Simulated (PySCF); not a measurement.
# C₈H₂₄Cu₂N₄ (triplet): open-shell or spin-flip excitations

Wanted: open-shell or spin-flip excitations for C₈H₂₄Cu₂N₄ (triplet).

Programs: PySCF 2.14.0, with routines of our own; each step states its level. All values are computed. Atoms count from 0.

## (1) The starting structure

38 atoms, charge 0, multiplicity 3; geometry from: GFN2-xTB.

## (2) Open-shell or spin-flip excitations: unrestricted TDA B3LYP/def2-SVP Cu:def2-TZVP

Job settings and geometry (Å):

```
{"job": {"kind": "uabs", "xc": "B3LYP", "basis": {"default": "def2-SVP", "Cu": "def2-TZVP"}, "nstates": 15, "tda": true, "pol": false}, "charge": 0, "multiplicity": 3}
Cu     0.123140    -0.321280    -1.425920
N     -0.155060    -1.086960    -3.077080
C      0.367230    -2.389970    -3.398780
C     -1.319720    -0.794240    -3.872000
N      1.024290     0.888810    -0.148020
C      0.876340     2.305200    -0.430240
C      2.420790     0.584700     0.107240
Cu    -0.141590     0.329470     1.426090
N      0.142140     1.099950     3.073410
C      1.245560     0.706550     3.911060
C     -0.254410     2.454960     3.356320
N     -1.042590    -0.878100     0.147610
C     -2.438920    -0.571330    -0.106250
C     -0.897360    -2.294390     0.432360
H      1.289110    -2.575740    -2.850860
H     -0.353340    -3.187990    -3.157020
H      0.578260    -2.458040    -4.474660
H     -1.679720     0.211600    -3.663650
H     -2.135390    -1.509040    -3.674270
H     -1.078150    -0.866130    -4.940880
H      1.435640     2.589940    -1.332260
H      1.253520     2.910700     0.404140
H     -0.173490     2.547800    -0.584990
H      3.042730     0.810120    -0.770310
H      2.535320    -0.470560     0.348960
H      2.801270     1.177090     0.949560
H      2.139970     1.321160     3.719480
H      1.498200    -0.338430     3.740850
H      0.983500     0.836170     4.969510
H      0.556690     3.168310     3.139450
H     -0.504720     2.562600     4.419980
H     -1.125620     2.727500     2.763830
H     -2.824380    -1.170910    -0.941110
H     -2.550260     0.481770    -0.358200
H     -3.058470    -0.785200     0.775680
H     -1.449140    -2.575360     1.340280
H     -1.284390    -2.900150    -0.397150
H      0.153030    -2.540590     0.577840
```

With the program's defaults for keys left out, this is: unrestricted TDA B3LYP/def2-SVP Cu:def2-TZVP, vertical, gas phase, core orbitals frozen in the response.

On the command line:

```
OMP_NUM_THREADS=4 python excited_run.py task.json out
```

This one command runs all jobs of the session in turn.

Output:

```text
coarse grid: 136128 points
cycle   1  E = -3814.6892752280  dE =  4.297e+00  |g| = 4.808e+00  |ddm| = 4.723e+00
cycle   2  E = -3801.0522056304  dE =  1.364e+01  |g| = 9.174e+00  |ddm| = 7.830e+00
cycle   3  E = -3817.9119452982  dE = -1.686e+01  |g| = 2.057e+00  |ddm| = 6.738e+00
cycle   4  E = -3815.4674478905  dE =  2.444e+00  |g| = 2.410e+00  |ddm| = 5.193e+00
cycle   5  E = -3819.0197372815  dE = -3.552e+00  |g| = 2.173e-01  |ddm| = 4.919e+00
cycle   6  E = -3819.0294866901  dE = -9.749e-03  |g| = 2.129e-01  |ddm| = 3.635e-01
cycle   7  E = -3819.0440436386  dE = -1.456e-02  |g| = 7.767e-02  |ddm| = 1.641e-01
cycle   8  E = -3819.0449720984  dE = -9.285e-04  |g| = 7.519e-02  |ddm| = 8.088e-02
cycle   9  E = -3819.0460215614  dE = -1.049e-03  |g| = 3.399e-02  |ddm| = 4.000e-02
cycle  10  E = -3819.0464210078  dE = -3.994e-04  |g| = 1.948e-02  |ddm| = 3.349e-02
cycle  11  E = -3819.0466148612  dE = -1.939e-04  |g| = 1.043e-02  |ddm| = 3.573e-02
cycle  12  E = -3819.0466548430  dE = -3.998e-05  |g| = 4.157e-03  |ddm| = 1.238e-02
cycle  13  E = -3819.0466623215  dE = -7.478e-06  |g| = 1.183e-03  |ddm| = 5.392e-03
final grid: 288640 points
cycle  14  E = -3819.0467364263  dE =  1.115e-06  |g| = 3.372e-03  |ddm| = 5.187e-03
cycle  15  E = -3819.0466929627  dE =  4.346e-05  |g| = 1.414e-02  |ddm| = 1.036e-02
cycle  16  E = -3819.0467398196  dE = -4.686e-05  |g| = 1.150e-03  |ddm| = 7.376e-03
cycle  17  E = -3819.0467404862  dE = -6.666e-07  |g| = 3.207e-04  |ddm| = 1.287e-03
cycle  18  E = -3819.0467406430  dE = -1.568e-07  |g| = 1.995e-04  |ddm| = 7.505e-04
cycle  19  E = -3819.0467408094  dE = -1.663e-07  |g| = 1.691e-04  |ddm| = 1.554e-03
cycle  20  E = -3819.0467408246  dE = -1.520e-08  |g| = 7.508e-05  |ddm| = 2.694e-04
cycle  21  E = -3819.0467408274  dE = -2.888e-09  |g| = 6.211e-05  |ddm| = 1.314e-04
cycle  22  E = -3819.0467408301  dE = -2.623e-09  |g| = 3.939e-05  |ddm| = 1.510e-04
cycle  23  E = -3819.0467408306  dE = -5.293e-10  |g| = 1.419e-05  |ddm| = 3.609e-05
converged SCF energy = -3819.0467408306

<S^2> of the reference = 2.0166 (exact 2.0000)

Excitations
state   eV       nm        f      <S^2>   main configurations
  1   1.5546    797.5   0.00005   2.020   Hb->L+1b 0.42, H-2b->L+1b 0.30, H-3b->Lb 0.10  MLCT
  2   1.6354    758.1   0.03457   2.020   Hb->Lb 0.43, H-2b->Lb 0.19, H-3b->L+1b 0.16  MLCT
  3   2.4057    515.4   0.03291   2.020   H-1b->L+1b 0.70, Hb->Lb 0.16  LLCT
  4   2.4155    513.3   0.00166   2.021   H-1b->Lb 0.45, H-4b->L+1b 0.17, Hb->L+1b 0.14, H-3b->Lb 0.12  LLCT
  5   2.4642    503.1   0.00002   2.021   H-1b->Lb 0.24, H-2b->L+1b 0.23, H-4b->L+1b 0.20, H-3b->Lb 0.16  MLCT
  6   2.5320    489.7   0.06591   2.020   H-4b->Lb 0.30, H-3b->L+1b 0.25, H-5b->L+1b 0.11, H-1b->L+1b 0.09  MLCT
  7   2.6662    465.0   0.34736   2.022   H-2b->Lb 0.49, Hb->Lb 0.27, H-1b->L+1b 0.10  LMCT
  8   2.8019    442.5   0.01599   2.021   H-8b->Lb 0.33, H-6b->L+1b 0.21, H-7b->L+1b 0.20  MLCT
  9   2.8219    439.4   0.00031   2.020   H-9b->Lb 0.35, H-6b->L+1b 0.21, H-7b->L+1b 0.20, H-9b->L+1b 0.09  MLCT
 10   2.8277    438.5   0.00576   2.020   H-6b->Lb 0.39, H-8b->L+1b 0.26, H-9b->L+1b 0.16, H-6b->L+1b 0.10  MLCT
 11   2.8310    438.0   0.00954   2.021   H-7b->Lb 0.39, H-9b->L+1b 0.25, H-8b->L+1b 0.18, H-7b->L+1b 0.09  MLCT
 12   2.9082    426.3   0.00214   2.021   H-2b->L+1b 0.29, Hb->L+1b 0.22, H-1b->Lb 0.18  LMCT
 13   3.4129    363.3   0.00000   2.027   H-10b->Lb 0.21, H-3b->Lb 0.20, H-11b->L+1b 0.16, H-5b->Lb 0.11  MLCT
 14   3.5367    350.6   0.07308   2.037   H-10b->L+1b 0.31, H-2b->Lb 0.19, H-3b->L+1b 0.13, H-12b->Lb 0.09  MLCT
 15   3.9109    317.0   0.00002   2.030   H-4b->L+1b 0.42, H-3b->Lb 0.36, H-10b->Lb 0.09  MLCT
```

It took 10 min on 4 threads of Arm Neoverse V2, shared host; peak memory 3 GiB.

Key values:

| quantity | value |
| --- | --- |
| ⟨S²⟩ | 2.017 |

Löwdin spin populations:

Cu0 0.38; N1 0.35; C2 -0.01; C3 -0.01; N4 0.19; C5 0.00; C6 0.00; Cu7 0.38; N8 0.35; C9 -0.01; C10 -0.01; N11 0.19; C12 0.00; C13 0.00; H14 0.00; H15 0.02; H16 0.01; H17 0.00; H18 0.02; H19 0.01; H20 0.01; H21 0.00; H22 0.00; H23 0.01; H24 0.00; H25 0.00; H26 0.02; H27 0.00; H28 0.01; H29 0.02; H30 0.01; H31 0.00; H32 0.00; H33 0.00; H34 0.01; H35 0.01; H36 0.00; H37 0.00

## (3) Summary of results

| quantity | value |
| --- | --- |
| lowest and brightest state of nearly pure spin, of 15 (step 2, unrestricted TDA B3LYP/def2-SVP Cu:def2-TZVP) | 1.55 eV; 2.67 eV, f = 0.347 |

What this shows: The geometry comes from tight binding, which is rough for metal atoms, and these values hang on it.
